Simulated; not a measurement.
# KHf3O: a trial structure relaxed, part 2 of 2

The task: take a trial cell of KHf3O to zero force and stress.

DFT PBE, scalar-relativistic, plane waves, PAW. The steps go on from the part before.

### 4 Full relaxation

The end of the coarse run is made exact in the group found at a tolerance of 0.06 Å and reduced to its primitive cell.

File input.yaml:

```yaml
crystal:
  lattice:
    - [4.6545202865, 0.0, 0.0]
    - [0.0, 4.6545202865, 0.0]
    - [0.0, 0.0, 4.6545202865]
  atoms:
    - { symbol: K, position: [0.0, 0.0, 0.0] }
    - { symbol: Hf, position: [0.0, 0.5, 0.5] }
    - { symbol: Hf, position: [0.5, 0.0, 0.5] }
    - { symbol: Hf, position: [0.5, 0.5, 0.0] }
    - { symbol: O, position: [0.5, 0.5, 0.5] }
basis:
  ecutwfc: 420
kpoints:
  mp_grid: { grid: [8, 8, 8] }
hamiltonian:
  xc: pbe
scf:
  occupations: { method: gaussian, width: 0.1 }
output:
  forces: true
  stress: true
  eigenvalues: true
relax:
  adjacent_minimum: "off"
  f_tol: 0.01
  max_steps: 80
  cell: { stress_tol: 0.05 }
```

Launch:

```console
> dft run input.yaml --threads 1 --pin off --max-ram 2560MiB --backend cpu --events-out ev --progress --plain --runs-dir out
```

Log (excerpt; [...] marks lines left out):

```text
Warning: RAYON_NUM_THREADS=1 ignored (pool sized by the plan → 1); use --threads N
[...]
Pseudopotentials: kind: paw
Pseudopotential: K, paw, valence charge 9, recommended cutoff 420 eV (normal), K.paw
Pseudopotential: Hf, paw, valence charge 26, recommended cutoff 420 eV (normal), Hf.paw
Pseudopotential: O, paw, valence charge 6, recommended cutoff 420 eV (normal), O.paw
Functional definition: PBE
[...]
Crystal: 5 atoms, lattice volume = 100.838 Å³
Basis set: ecut = 420 eV, 1935 PW (Γ), exchange–correlation on 64×64×64 points (8 copies of the dense FFT grid, shifted against one another)
Bands: 56, of which v1, the nominal top of the filled ones, is band 47 counted from 1 (46 counted from 0)
Symmetry: 48 space group operations
Space group: Pm-3m (ITA 221), of the structure as read, at distance tolerance 4.7e-5 Å
k-points: 35 of 512
[...]
  P = ⅓ Tr σ = -0.0016 GPa (-0.016 kbar)
--- Band table (eV; the first three rows and the last of 35) ---
[...]
--- Relaxed structure (3 steps of the walk, 3 accepted, 1 SCFs on fresh bases) ---
  F+E_penalty+E_count = -49267.18097113 eV   max|allowed force component| = 9.887e-29 eV/Å   (the final SCF, on the basis selected at the relaxed cell)
  cell:  # Å, volume = 100.7392 Å³
    - [4.6529979121236655, 2.0061770254033706e-36, -1.6049416203226965e-35]
    - [2.0061770254033706e-36, 4.6529979121236655, 4.012354050806741e-36]
    - [-1.6049416203226965e-35, 4.012354050806741e-36, 4.6529979121236655]
  atoms:
    - { symbol: K, position: [-6.551457274927215e-36, -2.4136947853133334e-36, 1.0344406221932758e-36] }
    - { symbol: Hf, position: [2.4481761390569996e-35, 0.5000000000000001, 0.5000000000000001] }
    - { symbol: Hf, position: [0.5000000000000001, 4.482576029709921e-36, 0.5000000000000001] }
    - { symbol: Hf, position: [0.5000000000000001, 0.5000000000000001, 2.7585083257734696e-36] }
    - { symbol: O, position: [0.5000000000000001, 0.5000000000000001, 0.5000000000000001] }
```

Run time: 41 s. Hardware: 1 thread of Arm Neoverse V2, shared host; peak memory 0.46 GiB.

Step by step:

| step | energy from step 1 (eV/cell) | largest force component (eV/Å) | pressure (GPa) | volume (Å³) |
| --- | --- | --- | --- | --- |
| 1 | 0.0000 | 0.0000 | -0.09 | 100.84 |
| 2 | -0.0002 | 0.0000 | 0.05 | 100.68 |
| 3 | -0.0001 | 0.0000 | 0.00 | 100.74 |
| 4 | -0.0001 | 0.0000 | 0.00 | 100.74 |

Step 1 is the start. Step 4 repeats the geometry before it on a plane-wave basis chosen anew for that cell, so its energy need not be comparable with the rows above.

|  | before | after | change |
| --- | --- | --- | --- |
| a (Å) | 4.655 | 4.653 | 0.0 % |
| b (Å) | 4.655 | 4.653 | 0.0 % |
| c (Å) | 4.655 | 4.653 | 0.0 % |
| volume (Å³/atom) | 20.17 | 20.15 | -0.1 % |
| shortest distance (Å) | 2.327 | 2.326 | 0.0 % |
| space group (0.01 Å) | Pm-3m | Pm-3m | same |

Forces and stress were held to the start's 48 operations: a distortion of lower symmetry was not tested.

### 5 Variant: occupations.method fermi_dirac, occupations.width 0.001, lower_state_search off

File input.yaml:

```yaml
crystal:
  lattice:
    - [4.6529979121, 0.0, 0.0]
    - [0.0, 4.6529979121, 0.0]
    - [0.0, 0.0, 4.6529979121]
  atoms:
    - { symbol: K, position: [0.0, 0.0, 0.0] }
    - { symbol: Hf, position: [0.0, 0.5, 0.5] }
    - { symbol: Hf, position: [0.5, 0.0, 0.5] }
    - { symbol: Hf, position: [0.5, 0.5, 0.0] }
    - { symbol: O, position: [0.5, 0.5, 0.5] }
basis:
  ecutwfc: 420
kpoints:
  mp_grid: { grid: [8, 8, 8] }
hamiltonian:
  xc: pbe
scf:
  occupations: { method: fermi_dirac, width: 0.001 }
  lower_state_search: "off"
output:
  forces: true
  eigenvalues: true
  stress: true
```

Launch:

```console
> dft run input.yaml --threads 1 --pin off --max-ram 2560MiB --backend cpu --events-out ev --progress --plain --runs-dir out
```

Log (excerpt; [...] marks lines left out):

```text
Warning: RAYON_NUM_THREADS=1 ignored (pool sized by the plan → 1); use --threads N
[...]
[... 5 set-up lines as earlier in the session ...]
[...]
Crystal: 5 atoms, lattice volume = 100.739 Å³
Basis set: ecut = 420 eV, 1935 PW (Γ), exchange–correlation on 64×64×64 points (8 copies of the dense FFT grid, shifted against one another)
Bands: 56, of which v1, the nominal top of the filled ones, is band 47 counted from 1 (46 counted from 0)
[... 2 set-up lines as earlier in the session ...]
k-points: 35 of 512
[...]
SCF iter   1: F=—  HF=-49267.175896 eV  |F-HF|=—  |Δ(HF+E_count)|=         —  Δρ=6.53e-3  dr2=3.33e-2  ethr=1.77e-3  ⟨swp⟩=5.9  Hψ=6189  notcnv=0
[...]
SCF iter   7: F=-49267.173371 eV  HF=-49267.173371 eV  |F-HF|=1.44e-8  |Δ(HF+E_count)|=   9.24e-8  Δρ=4.76e-6  dr2=2.14e-8  ethr=1.08e-10  ⟨swp⟩=8.5  Hψ=8885  notcnv=0
[...]
SCF converged after 7 iterations
Free energy (F): -49267.173371 eV
[...]
E sigma→0 (E₀):  -49267.173350 eV
Entropy (-TS):   -0.000042 eV (-0.008 meV/atom)
Fermi energy:    15.955930 eV
[...]
--- Forces (eV/Å), atoms counted from 1 ---
  atom   1  K      0.00000000     0.00000000    -0.00000000
  atom   2  Hf     0.00000000    -0.00000000    -0.00000000
  atom   3  Hf     0.00000000    -0.00000000     0.00000000
  atom   4  Hf     0.00000000     0.00000000    -0.00000000
  atom   5  O      0.00000000    -0.00000000    -0.00000000
[...]
--- Stress (GPa, compression-positive) ---
       -0.036118      -0.000000       0.000000
       -0.000000      -0.036118      -0.000000
        0.000000       0.000000      -0.036118
  P = ⅓ Tr σ = -0.0361 GPa (-0.361 kbar)
--- Band table (eV; the first three rows and the last of 35) ---
[...]
```

Wall time 9.1 s (1 thread of Arm Neoverse V2, shared host); peak memory 0.44 GiB.

```tsv
run	ending	energy change	pressure (GPa)	gap (eV)	force (eV/Å)	cycles	time
step 4	converged	0	0.0	0.00	0.00	-	41 s
variant	converged	-0.1 meV/atom (σ→0)	0.0	0.00	0.00	7	9.1 s
```

Changing the smearing and search for lower states leaves the energy as it was (-0.1 meV/atom).

### 6 Summary of results

The summary covers parts 1 to 2. Changes of volume or cell count from the first structure of part 1.

| quantity | value |
| --- | --- |
| symmetry at the end (tolerance 0.05 Å) | space group Pm-3m (No. 221) |
| conventional cell | a = 4.653 Å, b = 4.653 Å, c = 4.653 Å, α = 90.00°, β = 90.00°, γ = 90.00° |
| volume | 20.15 Å³/atom |
| energy over the elements (uncorrected; H, N, O, F and Cl as molecules) | -0.07 eV/atom |
| gap on the mesh | none (metal) |

What this shows: The space group Pm-3m (No. 221) is kept, and the volume per atom grows by 13.2 % from the first guess. It lies below the elements, which doesn't yet make it stable: competing phases were not computed in this session. No finished test with a distortion of lower symmetry is shown, so the end may be a saddle point. The runs treat Hf without spin-orbit coupling. Spin polarisation is off in the runs that give these values; a magnetic solution could lie lower.
